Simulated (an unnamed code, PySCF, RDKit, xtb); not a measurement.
# C2H3Cl3Si: ranking a sample of isomers, part 2 of 2

Which of a sample of isomers of C2H3Cl3Si is the most stable in the gas at 298.15 K, and what are its properties? The sample is small against all isomers, and the most stable one of this formula need not be in it. One structure proposed beforehand is put among the starts (marked given), to see whether the search confirms or beats it.

xtb, the unnamed code and PySCF; isolated molecules. Earlier steps stand in the parts before.

**11. c224b at CCSD(T)/def2-SVP**

input.yaml reads:

```yaml
crystal:
  periodic: [false, false, false]
  atoms:
    - {symbol: C, position_ang: [0.552479, 0.522386, -2.616530]}
    - {symbol: C, position_ang: [-0.051715, 0.361932, -1.435325]}
    - {symbol: Cl, position_ang: [-0.183178, 1.257833, -3.985629]}
    - {symbol: Cl, position_ang: [-0.171563, -2.124779, 0.571037]}
    - {symbol: Cl, position_ang: [0.968136, 0.848747, 1.555905]}
    - {symbol: Si, position_ang: [0.850030, -0.445091, -0.041784]}
    - {symbol: H, position_ang: [1.578220, 0.197078, -2.819299]}
    - {symbol: H, position_ang: [-1.081340, 0.712399, -1.304456]}
    - {symbol: H, position_ang: [2.221617, -0.835380, -0.450324]}
basis:
  gaussian:
    orbitals: def2-SVP
correlation:
  method: ccsd_t
  frozen_orbitals: {C: 1, Si: 5, H: 0, Cl: 5}
```

Started as:

```sh
$ dft run input.yaml --threads 2 --pin off --max-ram 5220MiB --events-out events.jsonl --progress --plain --runs-dir runs
```

Standard output, shortened:

```text
Warning: RAYON_NUM_THREADS=2 ignored (pool sized by the plan → 2); use --threads N
Functional definition: HF
  name "HF"
[...]
1090 factors; integrals over basis functions are off by at most 1.0e-3 eV
[...]
mean field -47468.02628262 eV, -1744.4177909024 hartree, gradient 3.6e-6 eV, S^2 0.000000; 0 other end points of the search recorded, 0 dependent functions left out
22 core orbitals not correlated: weight in the atoms' cores, before any rotation towards them, 1.000 or more for the frozen orbitals, at most 0.000 for the correlated occupied ones
reference -47468.02628262 eV, -1744.4177909024 hartree; 18, 18 occupied and 75, 75 virtual orbitals, 1090 factors
second order -20.43015760 eV of doubles, -0.00000000 eV of singles
cycle   1  -21.45993560 eV  change    -1.0e0 eV  update   9.9e-2
[...]
cycle   9  -22.06105085 eV  change   -1.4e-5 eV  update   1.5e-5
perturbative correction -0.65489205 eV, -0.0240668391 hartree
Total energy: -47490.74222553 eV, -1745.2525864068 hartree
```

Run time: 14 s. Hardware: 2 threads of Arm Neoverse V1, shared host; peak memory 0.5 GiB.

For c850a the log finds that unrestricted Hartree-Fock orbitals lie lower, a sign to watch the closed-shell reference there.

**12. Putting it together**

Energies in kcal/mol from c187a; G adds the thermal terms to the CCSD(T)/def2-SVP + MP2/def2-TZVPP - MP2/def2-SVP energy. The columns left of the relaxed level are at the tight-binding geometries.

```
label              SMILES     spin  GFN2-xTB  HF/STO-3G  r2SCAN-D4/def2-SVP  PBE0-D4/def2-SVP  HF/def2-SVP  MP2/def2-SVP  CCSD(T)/def2-SVP + MP2/def2-TZVPP - MP2/def2-SVP     G  share at equilibrium     T1
c187a   C=C[Si](Cl)(Cl)Cl  singlet       0.0        0.0                 0.0               0.0          0.0           0.0                                               0.0   0.0               100.0 %  0.010
c224b  Cl/C=C/[SiH](Cl)Cl  singlet      15.4       31.3                33.9              35.6         37.9          36.1                                              35.6  33.8               < 0.1 %  0.010
c850a  Cl/C=C\[SiH](Cl)Cl  singlet      15.2       31.5                34.4              36.2         38.9          37.2                                              37.1  35.6               < 0.1 %  0.010
```

Lowest found: c187a, `C=C[Si](Cl)(Cl)Cl`, a singlet. Bond lengths: C1–C2 1.337 Å, C2–Si6 1.843 Å, Cl3–Si6 2.051 Å, Cl4–Si6 2.051 Å, Cl5–Si6 2.052 Å, C1–H7 1.095 Å, C1–H8 1.095 Å, C2–H9 1.098 Å. Some angles: C1–C2–Si6 123.5°, C2–Si6–Cl3 110.5°, C2–Si6–Cl4 110.5°, C2–Si6–Cl5 110.6°, Cl3–Si6–Cl4 107.7°, Cl3–Si6–Cl5 108.7°, Cl4–Si6–Cl5 108.7°, C1–C2–H9 119.6°, Si6–C2–H9 116.8°, C2–C1–H7 121.6°.

```xyz
9

C    -0.4068    0.2274    1.5362
C     0.3041   -0.4056    0.5974
Cl   -0.4074   -1.6847   -2.2509
Cl    2.0079    0.5599   -1.9363
Cl   -1.1719    1.4809   -1.5320
Si    0.1837   -0.0240   -1.2016
H    -0.3106   -0.0251    2.5974
H    -1.1140    1.0241    1.2824
H     1.0035   -1.1992    0.8901
```

**13. Density, orbitals and dipole (PBE0/def2-SVPD)**

input.yaml reads:

```yaml
crystal:
  periodic: [false, false, false]
  atoms:
    - {symbol: C, position_ang: [-0.406759, 0.227447, 1.536199]}
    - {symbol: C, position_ang: [0.304089, -0.405639, 0.597418]}
    - {symbol: Cl, position_ang: [-0.407358, -1.684676, -2.250872]}
    - {symbol: Cl, position_ang: [2.007876, 0.559872, -1.936269]}
    - {symbol: Cl, position_ang: [-1.171931, 1.480907, -1.531976]}
    - {symbol: Si, position_ang: [0.183706, -0.023971, -1.201606]}
    - {symbol: H, position_ang: [-0.310599, -0.025114, 2.597420]}
    - {symbol: H, position_ang: [-1.113985, 1.024122, 1.282426]}
    - {symbol: H, position_ang: [1.003462, -1.199248, 0.890061]}
basis:
  gaussian:
    orbitals: def2-SVPD
output: {forces: true, orbitals: {seedname: orbitals}}
hamiltonian:
  xc: pbe0
```

Started as:

```sh
$ dft run input.yaml --threads 2 --pin off --max-ram 5220MiB --events-out events.jsonl --progress --plain --runs-dir runs
```

Standard output, shortened:

```text
Warning: RAYON_NUM_THREADS=2 ignored (pool sized by the plan → 2); use --threads N
[... 2 set-up lines as earlier in the session ...]
[...]
1607 factors; integrals over basis functions are off by at most 9.9e-4 eV
[...]
mean field -47538.99568924 eV, -1747.0258684908 hartree, gradient 1.1e-5 eV, S^2 0.000000; 0 other end points of the search recorded, 0 dependent functions left out
[...]
reference -47538.99572994 eV, -1747.0258699868 hartree; 40, 40 occupied and 129, 129 virtual orbitals, 1607 factors
Total energy: -47538.99572994 eV, -1747.0258699868 hartree
Atom 0 at    -0.406759     0.227447     1.536199 Å, force    -0.044295     0.039830     0.055442 eV/Å
Atom 1 at     0.304089    -0.405639     0.597418 Å, force     0.039500    -0.047032     0.028842 eV/Å
Atom 2 at    -0.407358    -1.684676    -2.250872 Å, force    -0.037310    -0.111601    -0.105919 eV/Å
Atom 3 at     2.007876     0.559872    -1.936269 Å, force     0.127461     0.041622    -0.084704 eV/Å
Atom 4 at    -1.171931     1.480907    -1.531976 Å, force    -0.080537     0.095205    -0.059502 eV/Å
Atom 5 at     0.183706    -0.023971    -1.201606 Å, force    -0.012693    -0.017668     0.223386 eV/Å
Atom 6 at    -0.310599    -0.025114     2.597420 Å, force    -0.000662     0.011252    -0.071755 eV/Å
Atom 7 at    -1.113985     1.024122     1.282426 Å, force     0.046508    -0.053730     0.024140 eV/Å
Atom 8 at     1.003462    -1.199248     0.890061 Å, force    -0.037971     0.042122    -0.009930 eV/Å
Dipole moment:    -0.021521    -0.044805     0.484711 e Å
```

It took 7.2 s on 2 threads of Arm Neoverse V1, shared host; peak memory 0.51 GiB.

**14. Electronic excitations (TD-PBE0/def2-SVPD)**

An in-house driver calls PySCF's response routines at TD-PBE0/def2-SVPD; it has no typed input.

Standard output:

```text
coarse grid: 10528 points
cycle   1  E = -1746.7971761512  dE =  5.722e-01  |g| = 4.057e-01  |ddm| = 4.021e+00
cycle   2  E = -1746.7788131168  dE =  1.836e-02  |g| = 4.853e-01  |ddm| = 1.428e+00
cycle   3  E = -1746.8428753893  dE = -6.406e-02  |g| = 6.494e-02  |ddm| = 8.101e-01
cycle   4  E = -1746.8438754242  dE = -1.000e-03  |g| = 2.876e-02  |ddm| = 1.135e-01
cycle   5  E = -1746.8440729677  dE = -1.975e-04  |g| = 1.015e-02  |ddm| = 3.895e-02
cycle   6  E = -1746.8440999460  dE = -2.698e-05  |g| = 1.403e-03  |ddm| = 1.511e-02
cycle   7  E = -1746.8441004516  dE = -5.056e-07  |g| = 5.374e-04  |ddm| = 2.762e-03
final grid: 85696 points
cycle   8  E = -1747.0258961451  dE = -1.493e-05  |g| = 4.865e-03  |ddm| = 5.647e-02
cycle   9  E = -1747.0258952496  dE =  8.955e-07  |g| = 5.205e-03  |ddm| = 1.269e-02
cycle  10  E = -1747.0259028358  dE = -7.586e-06  |g| = 3.785e-04  |ddm| = 6.647e-03
cycle  11  E = -1747.0259028745  dE = -3.878e-08  |g| = 7.579e-05  |ddm| = 8.675e-04
cycle  12  E = -1747.0259028753  dE = -7.426e-10  |g| = 5.573e-05  |ddm| = 1.391e-04
cycle  13  E = -1747.0259028761  dE = -7.908e-10  |g| = 1.019e-05  |ddm| = 7.485e-05
converged SCF energy = -1747.0259028761

Static polarisability (au): isotropic 88.411, principal 81.130 83.206 100.897

Singlet excitations
state   eV       nm        f      main configurations
  1   6.5907    188.1   0.00520   H-2->L 0.90
  2   6.8412    181.2   0.03536   H-1->L 0.81, H->L 0.15
  3   6.8921    179.9   0.25331   H->L 0.67, H-1->L 0.18, H-4->L 0.12
  4   7.1674    173.0   0.00035   H-3->L 0.96
  5   7.2809    170.3   0.00023   H->L+1 0.95
  6   7.4696    166.0   0.12790   H-4->L 0.83, H->L 0.12
  7   7.5448    164.3   0.00006   H-1->L+1 0.90
  8   7.6397    162.3   0.00905   H->L+2 0.95

Triplet excitations (Tamm-Dancoff, eV): 4.1334 6.0339 6.7211
```

The roots found:

```
excited state  energy (eV)  strength
            1        6.591    0.0052
            2        6.841    0.0354
            3        6.892    0.2533
            4        7.167    0.0003
            5        7.281    0.0002
            6        7.470    0.1279
            7        7.545    0.0001
            8        7.640    0.0091
```

**15. NMR shieldings (GIAO PBE0/pcSseg-1)**

An in-house driver calls PySCF's response routines at GIAO PBE0/pcSseg-1; it has no typed input.

Standard output:

```text
coarse grid: 10528 points
cycle   1  E = -1747.4146857140  dE =  6.265e-01  |g| = 4.518e-01  |ddm| = 2.885e+00
cycle   2  E = -1747.3914033787  dE =  2.328e-02  |g| = 5.621e-01  |ddm| = 1.078e+00
cycle   3  E = -1747.4695990688  dE = -7.820e-02  |g| = 6.127e-02  |ddm| = 6.282e-01
cycle   4  E = -1747.4702509508  dE = -6.519e-04  |g| = 3.665e-02  |ddm| = 8.050e-02
cycle   5  E = -1747.4705830582  dE = -3.321e-04  |g| = 9.193e-03  |ddm| = 3.149e-02
cycle   6  E = -1747.4706039461  dE = -2.089e-05  |g| = 1.633e-03  |ddm| = 8.650e-03
cycle   7  E = -1747.4706045349  dE = -5.888e-07  |g| = 7.407e-04  |ddm| = 2.103e-03
final grid: 85696 points
cycle   8  E = -1747.5020144219  dE = -2.683e-05  |g| = 6.266e-03  |ddm| = 1.566e-02
cycle   9  E = -1747.5020135964  dE =  8.254e-07  |g| = 5.750e-03  |ddm| = 9.386e-03
cycle  10  E = -1747.5020220452  dE = -8.449e-06  |g| = 8.101e-04  |ddm| = 5.319e-03
cycle  11  E = -1747.5020221788  dE = -1.336e-07  |g| = 1.431e-04  |ddm| = 8.218e-04
cycle  12  E = -1747.5020221830  dE = -4.190e-09  |g| = 6.616e-05  |ddm| = 1.576e-04
cycle  13  E = -1747.5020221841  dE = -1.070e-09  |g| = 1.435e-05  |ddm| = 5.635e-05
cycle  14  E = -1747.5020221841  dE = -4.366e-11  |g| = 3.929e-06  |ddm| = 1.727e-05
converged SCF energy = -1747.5020221841

GIAO shielding tensors (ppm)
atom      isotropic    diamagn.    paramagn.     s11        s22        s33       span
  0 C       35.577     254.051    -218.474    -89.832     28.629    167.933    257.766
  1 C       45.087     262.193    -217.106    -67.213     43.793    158.680    225.893
  2 Cl     801.422    1146.958    -345.536    681.963    765.582    956.721    274.758
  3 Cl     801.441    1146.948    -345.507    681.994    765.609    956.721    274.728
  4 Cl     842.703    1148.112    -305.409    702.722    848.985    976.403    273.681
  5 Si     326.967     875.228    -548.260    308.784    326.015    346.103     37.320
  6 H       24.715      28.628      -3.913     22.061     23.888     28.196      6.135
  7 H       24.789      30.733      -5.943     20.910     22.904     30.554      9.644
  8 H       25.142      30.494      -5.352     23.207     24.140     28.079      4.872
```

Isotropic shieldings (absolute, not shifts):

```
atoms  shielding (ppm)
   C1             35.6
   C2             45.1
  Cl3            801.4
  Cl4            801.4
  Cl5            842.7
  Si6            327.0
   H7            24.71
   H8            24.79
   H9            25.14
```

**16. The cation at the same geometry (PBE0/def2-SVPD)**

input.yaml, as its differences from that of step 13:

```diff
@@ -15,4 +15,7 @@
     orbitals: def2-SVPD
-output: {forces: true, orbitals: {seedname: orbitals}}
+total_charge: 1
+magnetization:
+  spin_polarized: true
+  initial_magnetization: 1
 hamiltonian:
-  xc: pbe0
+  xc: {name: PBE0}
```

Started as:

```sh
$ dft run input.yaml --threads 2 --pin off --max-ram 5220MiB --events-out events.jsonl --progress --plain --runs-dir runs
```

Standard output:

```text
Warning: RAYON_NUM_THREADS=2 ignored (pool sized by the plan → 2); use --threads N
[... 2 set-up lines as earlier in the session ...]
  parameter a = 0.25
  parameter kappa = 0.804
  parameter beta = 0.06672455060314922
  exchange = (1 - a)*pbe_x(kappa = kappa, mu = beta*pi^2/3) + a*exact_x
  correlation = pbe_c(beta = beta)
1607 factors; integrals over basis functions are off by at most 9.9e-4 eV
mean field evaluation 1: about -47521.1514 eV, gradient 3.5e1 eV
mean field evaluation 2: about -47509.3970 eV, gradient 5.4e1 eV
mean field evaluation 4: about -47526.3726 eV, gradient 1.6e1 eV
mean field evaluation 8: about -47528.3119 eV, gradient 7.5e-1 eV
mean field evaluation 16: about -47528.3590 eV, gradient 4.6e-2 eV
mean field evaluation 32: about -47528.3592 eV, gradient 1.1e-5 eV
mean field evaluation 64: about -47528.1306 eV, gradient 1.6e0 eV
mean field -47528.35923923 eV, -1746.6349861626 hartree, gradient 1.1e-5 eV, S^2 0.754800; 8 other end points of the search recorded, 0 dependent functions left out
reference -47528.35928244 eV, -1746.6349877508 hartree; 40, 39 occupied and 129, 130 virtual orbitals, 1607 factors
Total energy: -47528.35928244 eV, -1746.6349877508 hartree
```

Run time: 32 s. Hardware: 2 threads of Arm Neoverse V1, shared host; peak memory 0.72 GiB.

Difference from the parent: 10.64 eV.

**17. The anion at the same geometry (PBE0/def2-SVPD)**

input.yaml, as its differences from that of step 16:

```diff
@@ -13,9 +13,6 @@
 basis:
-  gaussian:
-    orbitals: def2-SVPD
-total_charge: 1
-magnetization:
-  spin_polarized: true
-  initial_magnetization: 1
-hamiltonian:
-  xc: {name: PBE0}
+  gaussian: {orbitals: def2-SVPD}
+magnetization: {spin_polarized: true, initial_magnetization: 1}
+total_charge: -1
+scf: {lower_state_search: off}
+hamiltonian: {xc: pbe0}
```

Started as:

```sh
$ dft run input.yaml --threads 2 --pin off --max-ram 5220MiB --events-out events.jsonl --progress --plain --runs-dir runs
```

Standard output, shortened:

```text
Warning: RAYON_NUM_THREADS=2 ignored (pool sized by the plan → 2); use --threads N
[... 2 set-up lines as earlier in the session ...]
[...]
1607 factors; integrals over basis functions are off by at most 9.9e-4 eV
[...]
mean field -47538.58625303 eV, -1747.0108219879 hartree, gradient 5.6e-6 eV, S^2 0.754968; 0 other end points of the search recorded, 0 dependent functions left out
reference -47538.58629070 eV, -1747.0108233722 hartree; 41, 40 occupied and 128, 129 virtual orbitals, 1607 factors
Total energy: -47538.58629070 eV, -1747.0108233722 hartree
Checks for a lower state left out: stability, starts, cluster_reference, orbital_swaps, neighbouring_geometries, increment
```

Wall time 7.2 s (2 threads of Arm Neoverse V1, shared host); peak memory 0.55 GiB.

Parent less the species with the added electron: -0.41 eV. The extra electron isn't bound at this geometry, so the number measures the basis, not the molecule.

**18. The triplet at the same geometry (PBE0/def2-SVPD)**

input.yaml, as its differences from that of step 17:

```diff
@@ -13,6 +13,8 @@
 basis:
-  gaussian: {orbitals: def2-SVPD}
-magnetization: {spin_polarized: true, initial_magnetization: 1}
-total_charge: -1
-scf: {lower_state_search: off}
-hamiltonian: {xc: pbe0}
+  gaussian:
+    orbitals: def2-SVPD
+magnetization:
+  spin_polarized: true
+  initial_magnetization: 2
+hamiltonian:
+  xc: pbe0
```

Started as:

```sh
$ dft run input.yaml --threads 2 --pin off --max-ram 5220MiB --events-out events.jsonl --progress --plain --runs-dir runs
```

Standard output, shortened:

```text
Warning: RAYON_NUM_THREADS=2 ignored (pool sized by the plan → 2); use --threads N
[... 7 set-up lines as earlier in the session ...]
1607 factors; integrals over basis functions are off by at most 9.9e-4 eV
mean field evaluation 1: about -47520.6831 eV, gradient 4.3e1 eV
mean field evaluation 2: about -47422.3610 eV, gradient 1.2e2 eV
mean field evaluation 4: about -47534.5256 eV, gradient 7.1e0 eV
mean field evaluation 8: about -47534.9131 eV, gradient 2.8e-1 eV
mean field evaluation 16: about -47534.9138 eV, gradient 2.8e-4 eV
mean field -47534.91378871 eV, -1746.8758614132 hartree, gradient 2.7e-5 eV, S^2 2.007493; 0 other end points of the search recorded, 0 dependent functions left out
reference -47534.91382943 eV, -1746.8758629097 hartree; 41, 39 occupied and 128, 130 virtual orbitals, 1607 factors
Total energy: -47534.91382943 eV, -1746.8758629097 hartree
```

It took 11 s on 2 threads of Arm Neoverse V1, shared host; peak memory 0.72 GiB.

It lies 4.08 eV above the singlet.

**19. Summary of results**

What follows sums up all 2 parts.

| quantity | value |
| --- | --- |
| lowest structure found | C=C[Si](Cl)(Cl)Cl, singlet |
| next finalist | Cl/C=C/[SiH](Cl)Cl, singlet, 33.8 kcal/mol higher in G |
| share at equilibrium, among the finalists | 100.0 % |
| funnel | 40 starts, 34 minima at GFN2-xTB, 9 screening runs, 3 relaxed, 3 ranked |
| dipole moment (PBE0/def2-SVPD) | 2.34 D |
| HOMO energy (PBE0/def2-SVPD) | -8.72 eV |
| LUMO energy (PBE0/def2-SVPD) | -1.36 eV |
| HOMO–LUMO gap (PBE0/def2-SVPD) | 7.36 eV |
| lowest excitation (TD-PBE0/def2-SVPD) | 6.59 eV (f = 0.005) |
| strongest of the states computed, same level | 6.89 eV (f = 0.253) |
| lowest triplet excitation, same level, Tamm-Dancoff | 4.13 eV |
| vertical ionisation energy | 10.64 eV |
| vertical electron affinity | -0.41 eV (unbound: the value depends on the basis) |
| vertical triplet less singlet | +4.08 eV |

**Reading.** The search ends on `C=C[Si](Cl)(Cl)Cl`. Among the finalists first place is clear (33.8 kcal/mol); structures outside the list aren't covered. GFN2-xTB, HF/STO-3G, r2SCAN-D4/def2-SVP, PBE0-D4/def2-SVP, HF/def2-SVP and MP2/def2-SVP already put its bonding pattern lowest among the structures in one piece. The structure proposed beforehand is the winner. Lowest found is not proven lowest: the search is finite, and each finalist counts with one conformer. The lowest isomer need not be the one that is made and kept in a bottle, which depends on barriers.
